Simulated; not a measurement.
# TiW2N3: a closer look at a trial structure, part 2 of 2

Aim: for this structure of TiW2N3, compute bands, density of states and charges, tighten the relaxation, test it by its phonons and see how the gap depends on the level of theory.

DFT PBE, scalar-relativistic, plane waves, PAW. The steps go on from the part before.

## 4. Zone-centre modes

Input file input.yaml:

```yaml
crystal:
  lattice:
    - [2.4839471143, 1.4341075351, 2.8153173176]
    - [-2.4839471143, 1.4341075351, 2.8153173176]
    - [0.0, -2.8682150702, 2.8153173176]
  atoms:
    - { symbol: Ti, position: [0.5, 0.5, 0.5] }
    - { symbol: W, position: [0.1687816457, 0.1687816457, 0.1687816457] }
    - { symbol: W, position: [0.8312183543, 0.8312183543, 0.8312183543] }
    - { symbol: "N", position: [0.6658938594, 0.0, 0.3341061406] }
    - { symbol: "N", position: [0.0, 0.3341061406, 0.6658938594] }
    - { symbol: "N", position: [0.3341061406, 0.6658938594, 0.0] }
basis:
  ecutwfc: 420
kpoints:
  mp_grid: { grid: [12, 12, 12] }
hamiltonian:
  xc: pbe
scf:
  occupations: { method: fermi_dirac, width: 0.15 }
output:
  eigenvalues: true
phonons:
  method: dfpt
  eigenvectors: true
```

Command:

```sh
dft run input.yaml --threads 1 --pin off --max-ram 2560MiB --backend cpu --events-out ev --progress --plain --runs-dir out
```

What it wrote:

```text
Warning: RAYON_NUM_THREADS=1 ignored (pool sized by the plan → 1); use --threads N
band count auto-derived: 35 (N_el = 55.0; filled up to band 28; 34 by the electrons, moments and atoms)
Engine: dft, x86_64-unknown-linux-gnu
Pseudopotentials: kind: paw
Pseudopotential: Ti, paw, valence charge 12, recommended cutoff 420 eV (normal), Ti.paw
Pseudopotential: W, paw, valence charge 14, recommended cutoff 420 eV (normal), W.paw
Pseudopotential: N, paw, valence charge 5, recommended cutoff 420 eV (normal), N.paw
Functional definition: PBE
  parameter kappa = 0.804
  parameter beta = 0.06672455060314922
  exchange = pbe_x(kappa = kappa, mu = beta*pi^2/3)
  correlation = pbe_c(beta = beta)
Crystal: 6 atoms, lattice volume = 60.173 Å³
Basis set: ecut = 420 eV, 1191 PW (Γ), exchange–correlation on 54×54×54 points (8 copies of the dense FFT grid, shifted against one another)
Bands: 35, of which v1, the nominal top of the filled ones, is band 28 counted from 1 (27 counted from 0)
Symmetry: 6 space group operations
k-points: 868 of 1728 (irreducible under 1 space group operation, time reversal used)
Non-local potential: Ti, projectors of the file, l = 0: 3, l = 1: 2, l = 2: 3, l = 3: 1
Non-local potential: W, projectors of the file, l = 0: 3, l = 1: 2, l = 2: 2, l = 3: 1
Non-local potential: N, projectors of the file, l = 0: 2, l = 1: 2, l = 2: 1
PAW form: soft (Blöchl's): semilocal exchange-correlation on the pseudo side does not see the compensation charge
PAW one-centre angular grid: Ti, 590 points (default); XC on 64 Gauss nodes
PAW one-centre angular grid: W, 590 points (default); XC on 64 Gauss nodes
PAW one-centre angular grid: N, 110 points (default); XC on 64 Gauss nodes
Initial density: superposition of atomic densities (neutral atoms: chi_scale 0, normalization atom), corrected by the library's trained network
Initial wavefunctions: pseudopotential atomic-orbital guess
Functional: x = pbe(κ = 0.804, μ = 0.2195149727645171), c = pbe(β = 0.06672455060314922)
SCF iter   1: F=—  HF=-24426.060586 eV  |F-HF|=—  |Δ(HF+E_count)|=         —  Δρ=1.82e-2  dr2=2.86e-1  ethr=1.77e-3  ⟨swp⟩=5.0  Hψ=121487  notcnv=0
preconditioner: auto → Kerker (q_TF=auto, 2.688 Å⁻¹)  [metal: Δε(μ)=0.006 eV  Ē_g=9.349 eV  σ=0.150 eV  W_gap=0.01  n_scr=20 (ndim 8)  ℏωp=26.7 eV  f_vac=0.000  D(μ)=2.00/eV (n_scr^D=14)]
SCF iter   2: F=—  HF=-24426.035663 eV  |F-HF|=—  |Δ(HF+E_count)|=   2.49e-2  Δρ=8.68e-3  dr2=7.29e-2  ethr=5.20e-4  ⟨swp⟩=2.0  Hψ=39935  notcnv=0
SCF iter   3: F=—  HF=-24426.028252 eV  |F-HF|=—  |Δ(HF+E_count)|=   7.41e-3  Δρ=1.50e-3  dr2=2.34e-3  ethr=1.33e-4  ⟨swp⟩=2.0  Hψ=33539  notcnv=0
SCF iter   4: F=—  HF=-24426.027959 eV  |F-HF|=—  |Δ(HF+E_count)|=   2.92e-4  Δρ=3.11e-4  dr2=4.87e-5  ethr=4.25e-6  ⟨swp⟩=2.0  Hψ=39286  notcnv=0
SCF iter   5: F=—  HF=-24426.027964 eV  |F-HF|=—  |Δ(HF+E_count)|=   5.29e-6  Δρ=1.03e-4  dr2=6.62e-6  ethr=8.86e-8  ⟨swp⟩=2.0  Hψ=43417  notcnv=0
SCF iter   6: F=—  HF=-24426.027964 eV  |F-HF|=—  |Δ(HF+E_count)|=   3.86e-7  Δρ=2.58e-5  dr2=3.37e-7  ethr=1.20e-8  ⟨swp⟩=2.0  Hψ=43964  notcnv=0
SCF iter   7: F=—  HF=-24426.027965 eV  |F-HF|=—  |Δ(HF+E_count)|=   1.23e-6  Δρ=6.37e-6  dr2=2.73e-8  ethr=6.12e-10  ⟨swp⟩=2.3  Hψ=47130  notcnv=0
SCF iter   8: F=—  HF=-24426.027965 eV  |F-HF|=—  |Δ(HF+E_count)|=   2.49e-9  Δρ=1.36e-6  dr2=2.08e-9  ethr=4.96e-11  ⟨swp⟩=2.0  Hψ=40292  notcnv=0
SCF iter   9: F=—  HF=-24426.027965 eV  |F-HF|=—  |Δ(HF+E_count)|=  9.46e-11  Δρ=2.07e-7  dr2=2.69e-11  ethr=3.78e-12  ⟨swp⟩=2.6  Hψ=44497  notcnv=0
SCF iter  10: F=-24426.027965 eV  HF=-24426.027965 eV  |F-HF|=3.64e-12  |Δ(HF+E_count)|=  3.64e-12  Δρ=3.78e-8  dr2=9.03e-13  ethr=1.00e-12  ⟨swp⟩=6.5  Hψ=132831  notcnv=0
the search or the solves at the SCF's close seem to have found levels that the self-consistency loop had missed (the run counts 3). By its estimate they hold 1.54e-11 electrons. The energies and the density leave them out; if the run goes on with those levels, later outputs use occupations computed again with them
SCF 1 converged in 10 iterations: F = -24426.027965 eV  dr2 = 9.03e-13
DFPT response loops at Γ: preconditioner auto → Kerker (q_TF=auto, 2.688 Å⁻¹) (partly filled bands, converged f_vac=0.000); β = 1.00, the filter's whole step (`scf.mixing.beta` (0.50) is not read by the response loops under this deck's `scf.mixing.preconditioner`; to damp them name `kerker` or `kerker_dos`, under which they read `scf.mixing.beta`, and type it under 1.00, their step now; both keys bind the ground state too); Broyden in place of MSR1
the response loops of the zone centre start from zero, take more passes and end by a threshold: the memory limit or budget leaves too little room for the subspace of the ground state's own states beside the solves, or none could be made (phonons.method)
```

Run time: 43 min. Hardware: 1 thread of Intel Xeon at 2.50GHz (Skylake/Cascade Lake), shared host.

It was stopped at the time limit.

## 5. The same geometry with r2SCAN

Input file input.yaml:

```yaml
crystal:
  lattice:
    - [2.4837741419, 1.4340076695, 2.8139993005]
    - [-2.4837741419, 1.4340076695, 2.8139993005]
    - [0.0, -2.8680153389, 2.8139993005]
  atoms:
    - { symbol: Ti, position: [0.5, 0.5, 0.5] }
    - { symbol: W, position: [0.1689173193, 0.1689173193, 0.1689173193] }
    - { symbol: W, position: [0.8310826807, 0.8310826807, 0.8310826807] }
    - { symbol: "N", position: [0.666000957, 0.0, 0.333999043] }
    - { symbol: "N", position: [0.0, 0.333999043, 0.666000957] }
    - { symbol: "N", position: [0.333999043, 0.666000957, 0.0] }
basis:
  ecutwfc: 500
kpoints:
  mp_grid: { grid: [12, 12, 12] }
  band_path:
    path:
      - [[0.0, 0.0, 0.0], [0.5, 0.5, 0.5], [0.66020677, 0.33979323, 0.5]]
      - [[0.5, -0.33979323, 0.33979323], [0.5, 0.0, 0.0], [0.0, 0.0, 0.0], [0.41989662, -0.41989662, 0.0]]
      - [[0.58010338, 0.0, 0.41989662], [0.5, 0.0, 0.5], [0.0, 0.0, 0.0]]
    npoints: 14
hamiltonian:
  xc: r2scan
scf:
  occupations: { method: gaussian, width: 0.1 }
  n_extra_bands: 15
output:
  forces: true
  stress: true
  eigenvalues: true
  populations: true
  dos: { projected: true, de: 0.02, nscf_kmesh: { grid: [15, 15, 15] } }
  bader: true
```

Command:

```sh
dft run input.yaml --threads 1 --pin off --max-ram 2560MiB --backend cpu --events-out ev --progress --plain --runs-dir out
```

What it wrote:

```text
Warning: RAYON_NUM_THREADS=1 ignored (pool sized by the plan → 1); use --threads N
scf.n_extra_bands = 15 over 28 filled bands (N_el = 55.0): the run solves 43 bands
[... 2 set-up lines as earlier in the session ...]
Pseudopotential: Ti, paw, valence charge 12, recommended cutoff 500 eV (meta_gga), Ti.paw
Pseudopotential: W, paw, valence charge 14, recommended cutoff 500 eV (meta_gga), W.paw
Pseudopotential: N, paw, valence charge 5, recommended cutoff 500 eV (meta_gga), N.paw
Functional definition: r2SCAN
  parameter k0 = 0.174
  parameter k1 = 0.065
  parameter a1 = 4.9479
  exchange = r2scan_x(k0 = k0, k1 = k1, a1 = a1)
  correlation = r2scan_c
Crystal: 6 atoms, lattice volume = 60.137 Å³
Basis set: ecut = 500 eV, 1529 PW (Γ), exchange–correlation on 120×120×120 points (64 copies of the dense FFT grid, shifted against one another)
Bands: 43, of which v1, the nominal top of the filled ones, is band 28 counted from 1 (27 counted from 0)
[... 2 set-up lines as earlier in the session ...]
k-points: 189 of 1728 (time reversal used)
[... 4 set-up lines as earlier in the session ...]
PAW frozen core: Ti, regenerated for the run's functional (the file was generated under x = pbe(κ = 0.804, μ = 0.2195149727645171), c = pbe(β = 0.06672455060314922))
PAW frozen core: W, regenerated for the run's functional (the file was generated under x = pbe(κ = 0.804, μ = 0.2195149727645171), c = pbe(β = 0.06672455060314922))
PAW frozen core: N, regenerated for the run's functional (the file was generated under x = pbe(κ = 0.804, μ = 0.2195149727645171), c = pbe(β = 0.06672455060314922))
PAW one-centre angular grid: Ti, 590 points (default); XC on 160 Gauss nodes
PAW one-centre angular grid: W, 590 points (default); XC on 160 Gauss nodes
PAW one-centre angular grid: N, 302 points (default); XC on 160 Gauss nodes
[... 2 set-up lines as earlier in the session ...]
Functional: x = r2scan, c = r2scan; τ floored in thin density (d = 2e-4 eV/Å³)
SCF iter   1: F=—  HF=-24458.591984 eV  |F-HF|=—  |Δ(HF+E_count)|=         —  Δρ=1.29e-2  dr2=5.59e-2  dr2_τ=4.03e-1  ethr=1.77e-3  ⟨swp⟩=5.3  Hψ=34445  notcnv=0  defer=142
preconditioner: auto → Kerker (q_TF=auto, 2.688 Å⁻¹)  [metal: Δε(μ)=0.010 eV  Ē_g=12.452 eV  σ=0.100 eV  W_gap=0.05  n_scr=20 (ndim 8)  ℏωp=26.7 eV  f_vac=0.000  D(μ)=2.17/eV (n_scr^D=20)]
SCF iter   2: F=—  HF=-24458.885379 eV  |F-HF|=—  |Δ(HF+E_count)|=   2.93e-1  Δρ=7.90e-3  dr2=2.20e-2  dr2_τ=3.22e-3  ethr=1.02e-4  ⟨swp⟩=2.0  Hψ=14163  notcnv=0  defer=1335
SCF iter   3: F=—  HF=-24458.889910 eV  |F-HF|=—  |Δ(HF+E_count)|=   4.53e-3  Δρ=4.51e-3  dr2=6.62e-3  dr2_τ=5.39e-4  ethr=4.00e-5  ⟨swp⟩=1.9  Hψ=9348  notcnv=0  defer=1335
SCF iter   4: F=—  HF=-24458.893043 eV  |F-HF|=—  |Δ(HF+E_count)|=   3.13e-3  Δρ=7.81e-4  dr2=3.50e-4  dr2_τ=2.55e-5  ethr=1.20e-5  ⟨swp⟩=2.0  Hψ=9716  notcnv=0  defer=1335
SCF iter   5: F=—  HF=-24458.893111 eV  |F-HF|=—  |Δ(HF+E_count)|=   6.79e-5  Δρ=4.93e-4  dr2=1.69e-4  dr2_τ=1.48e-5  ethr=6.37e-7  ⟨swp⟩=2.0  Hψ=10319  notcnv=0  defer=1335
SCF iter   6: F=—  HF=-24458.893103 eV  |F-HF|=—  |Δ(HF+E_count)|=   8.24e-6  Δρ=1.25e-4  dr2=8.87e-6  dr2_τ=7.77e-7  ethr=3.07e-7  ⟨swp⟩=2.0  Hψ=9044  notcnv=0  defer=1335
SCF iter   7: F=—  HF=-24458.893108 eV  |F-HF|=—  |Δ(HF+E_count)|=   4.51e-6  Δρ=2.41e-5  dr2=2.76e-7  dr2_τ=6.47e-8  ethr=1.61e-8  ⟨swp⟩=2.0  Hψ=9518  notcnv=0  defer=1335
SCF iter   8: F=-24458.893108 eV  HF=-24458.893108 eV  |F-HF|=1.53e-8  |Δ(HF+E_count)|=   1.38e-7  Δρ=9.23e-6  dr2=5.28e-8  dr2_τ=3.12e-9  ethr=1.82e-10  ⟨swp⟩=10.2  Hψ=36359  notcnv=0
SCF 1 converged in 8 iterations: F = -24458.893108 eV  dr2 = 5.28e-8
NSCF: frozen V_eff on 101 k-points
NSCF: frozen V_eff on 344 k-points
SCF converged after 8 iterations
Free energy (F): -24458.893108 eV
Harris-Foulkes:  -24458.893108 eV  (|F-HF|=1.53e-8)
Internal energy: -24458.882390 eV  (E = F + TS)
E sigma→0 (E₀):  -24458.887749 eV
Entropy (-TS):   -0.010717 eV (-1.786 meV/atom)
Fermi energy:    20.980841 eV
--- Per-component energies (eV) ---
  E_band       = -239.655131
  E_kinetic    = 1577.176047
  E_local      = -2204.308940  (includes V_loc(G=0)·N_el)
  E_nonlocal   = 141.570637
  E_hartree    = 805.730173
  E_xc         = -773.958465
  E_vxc        = -910.977436  (∫ρ·V_xc dr)
  E_paw        = -18629.050559  (= ΣΔE_a)
  E_vpaw       = -504.700415  (= ΣTr[D̂ρ^β])
  E_aug_tail   = 0.000056  (compensation charges beyond the density's cutoff)
  E_vtau       = 50.126095  (kinetic-family band-sum trace: ∫τ·v_τ [+ j·A + Jᵃ·Aᵃ] dr)
  E_ewald      = -5374.523292
  E_core_change = -1.518049  (= ΣΔE_core)
  E_smearing   = -0.010717  (= −TS)
  E_closure    = -0.000000  (closes the sum)
  Σ components = -24458.893108   (vs F -24458.893108, Δ=0.00e0)
--- Forces (eV/Å), atoms counted from 1 ---
  atom   1  Ti    -0.00000000     0.00000000     0.00000000
  atom   2  W     -0.00000000    -0.00000000    -0.01852664
  atom   3  W     -0.00000000     0.00000000     0.01852664
  atom   4  N      0.00088865     0.00153920    -0.00000000
  atom   5  N      0.00088865    -0.00153920     0.00000000
  atom   6  N     -0.00177731     0.00000000     0.00000000
  max |Σ_I F_I| component: 1.88e-15 eV/Å
--- Stress (GPa, compression-positive) ---
       -4.712912      -0.000000       0.000000
        0.000000      -4.712912      -0.000000
        0.000000      -0.000000      -5.295977
  P = ⅓ Tr σ = -4.9073 GPa (-49.073 kbar)
--- Band table (eV; the first three rows and the last of 189) ---
  k-point 0: bands = ["-56.7141", "-56.6371", "-39.2809", "-20.6313", "-20.4596", "-20.4596", "-20.3981", "-20.0681", "-20.0681", "-14.6635", "-14.5116", "-14.5116", "1.0953", "3.4148", "3.4148", "11.9232", "11.9232", "13.1905", "13.1905", "14.5922", "14.7337", "15.2024", "15.2024", "15.6508", "16.9625", "19.1366", "19.1366", "22.8185", "22.8597", "22.8873", "22.8873", "23.3000", "23.3000", "23.3597", "23.7906", "23.7906", "25.3987", "25.3987", "25.5534", "25.5534", "30.6340", "31.7362", "31.9283"]
  k-point 1: bands = ["-56.7131", "-56.6381", "-39.2809", "-20.6351", "-20.4623", "-20.4574", "-20.3963", "-20.0716", "-20.0654", "-14.6644", "-14.5137", "-14.5110", "1.1572", "3.3743", "3.4412", "11.8093", "12.1197", "13.0767", "13.2805", "14.4070", "14.9180", "15.0629", "15.2487", "15.6524", "16.9518", "19.0401", "19.1276", "22.6392", "22.7155", "22.7914", "23.1012", "23.3159", "23.4169", "23.6015", "23.7289", "23.7866", "24.9009", "25.2953", "25.5709", "26.0072", "30.6078", "31.6814", "31.7919"]
  k-point 2: bands = ["-56.7103", "-56.6408", "-39.2809", "-20.6450", "-20.4683", "-20.4520", "-20.3916", "-20.0822", "-20.0583", "-14.6671", "-14.5185", "-14.5099", "1.3364", "3.3294", "3.4381", "11.8210", "12.3379", "12.9348", "13.3173", "14.3299", "14.7039", "15.0700", "15.3688", "15.5779", "16.9641", "18.8310", "19.0901", "22.3315", "22.3949", "22.6107", "23.3753", "23.3916", "23.5645", "23.6274", "23.7856", "24.2383", "24.4701", "25.0507", "25.5561", "26.3723", "30.4463", "31.6006", "31.7922"]
  k-point 188: bands = ["-56.6921", "-56.6572", "-39.2786", "-20.8233", "-20.5167", "-20.5167", "-20.2964", "-20.0527", "-20.0527", "-14.6910", "-14.5243", "-14.5243", "3.6104", "3.6436", "3.6436", "10.3096", "12.4565", "13.0354", "13.0354", "13.5102", "13.9762", "13.9762", "16.1754", "16.1754", "18.6928", "18.6928", "19.8601", "19.8601", "21.4500", "21.6070", "22.1526", "22.5920", "22.5920", "22.9015", "22.9015", "23.0913", "23.0913", "26.0053", "26.0053", "29.2500", "29.5725", "32.6060", "32.9395"]
--- Löwdin populations: 6 sites ---
  site symbol       q [e]
     0     Ti     11.2757
     1      W     13.1264
     2      W     13.1264
     3      N      5.7287
     4      N      5.7287
     5      N      5.7287
  spilling = 0.005190 (of n_electrons = 55.000000)
--- Bader charges: 6 sites ---
  site symbol  charge [e]  shift [e]
     0     Ti      1.6413     0.0002
     1      W      1.4862     0.0029
     2      W      1.4862     0.0029
     3      N     -1.5379     0.0018
     4      N     -1.5379     0.0018
     5      N     -1.5379     0.0018
  estimated error of the sums over rays = 6.6e-4 e
```

It took 9.9 min on 1 thread of Intel Xeon at 2.50GHz (Skylake/Cascade Lake), shared host; peak memory 1 GiB.

Per atom:

```csv
atom,Löwdin electrons,Bader charge (e),Bader volume (Å³)
Ti1,11.28,+1.64,7.8
W2,13.13,+1.49,11.9
W3,13.13,+1.49,11.9
N4,5.73,-1.54,9.5
N5,5.73,-1.54,9.5
N6,5.73,-1.54,9.5
```

The Löwdin counts miss 0.29 of the 55 electrons, which the atomic orbitals do not span, so they are no charges.

bands.tsv at the labelled points (eV, zero at the Fermi level; the bands nearest the Fermi level):

| point | band 24 | band 25 | band 26 | band 27 | band 28 | band 29 | band 30 | band 31 |
| --- | --- | --- | --- | --- | --- | --- | --- | --- |
| Γ | -5.33 | -4.02 | -1.84 | -1.84 | 1.84 | 1.88 | 1.91 | 1.91 |
| T | -4.80 | -2.29 | -2.29 | -1.12 | -1.12 | 0.47 | 0.63 | 1.17 |
| H2 | -5.30 | -3.04 | -2.82 | -2.35 | -0.62 | 0.52 | 0.77 | 1.89 |
| H0 | -5.30 | -3.04 | -2.82 | -2.35 | -0.62 | 0.52 | 0.77 | 1.89 |
| L | -5.32 | -3.53 | -2.93 | -1.68 | -0.20 | 0.17 | 1.78 | 1.78 |
| Γ | -5.33 | -4.02 | -1.84 | -1.84 | 1.84 | 1.88 | 1.91 | 1.91 |
| S0 | -4.61 | -4.42 | -2.86 | -2.79 | 0.56 | 0.82 | 1.20 | 1.52 |
| S2 | -4.61 | -4.42 | -2.86 | -2.79 | 0.56 | 0.82 | 1.20 | 1.52 |
| F | -4.71 | -4.34 | -2.90 | -2.75 | 0.33 | 0.69 | 1.17 | 1.84 |
| Γ | -5.33 | -4.02 | -1.84 | -1.84 | 1.84 | 1.88 | 1.91 | 1.91 |

Counts of states by energy window (eV from the Fermi level), total and by projection:

```csv
from,to,total,Ti 3d,W 5d,N 2p
-8,-7,2.82,0.13,0.74,1.77
-7,-6,4.60,0.22,1.19,2.98
-6,-5,4.39,0.46,0.74,3.04
-5,-4,0.88,0.11,0.34,0.40
-4,-3,1.52,0.25,0.91,0.28
-3,-2,3.49,0.72,2.10,0.37
-2,-1,0.56,0.15,0.30,0.07
-1,0,0.92,0.31,0.53,0.05
0,1,3.07,0.88,1.66,0.38
1,2,4.90,1.76,2.15,0.66
2,3,7.27,2.69,2.97,0.88
3,4,3.94,1.11,1.61,0.87
4,5,3.10,0.43,1.37,1.01
5,6,1.37,0.11,0.49,0.49
```

Below -8 eV lie 36 or so more states.

## 6. Comparison of the levels of theory

```
 level  gap (eV)  pressure (GPa)  CPU time  against the first
   PBE      0.00             0.0   6.4 min                × 1
r2SCAN      0.00            -4.9   9.9 min              × 1.5
```

All at the geometry relaxed with the first.

## 7. What came out

What follows sums up all 2 parts.

```
                          quantity                         value
                               gap                  none (metal)
         states at the Fermi level          2.37 per eV per cell
                     Bader charges  Ti +1.56, W +1.43, N -1.47 e
                      gap (r2SCAN)                  none (metal)
states at the Fermi level (r2SCAN)          2.34 per eV per cell
            Bader charges (r2SCAN)  Ti +1.64, W +1.49, N -1.54 e
```

In words: Bands cross the Fermi level: a metal at this level of theory. Of the projected weight within 0.25 eV of the Fermi level, the largest part is W 5d (58 %) and Ti 3d (30 %). Bader charges go up to 1.6 e. All levels find a metal. At this fixed cell r2SCAN gives -4.9 GPa, so it would relax to a smaller volume. These runs have no spin-orbit coupling; with W it would split and shift bands. Spin polarisation is off in the runs that give these values; a magnetic solution could lie lower.
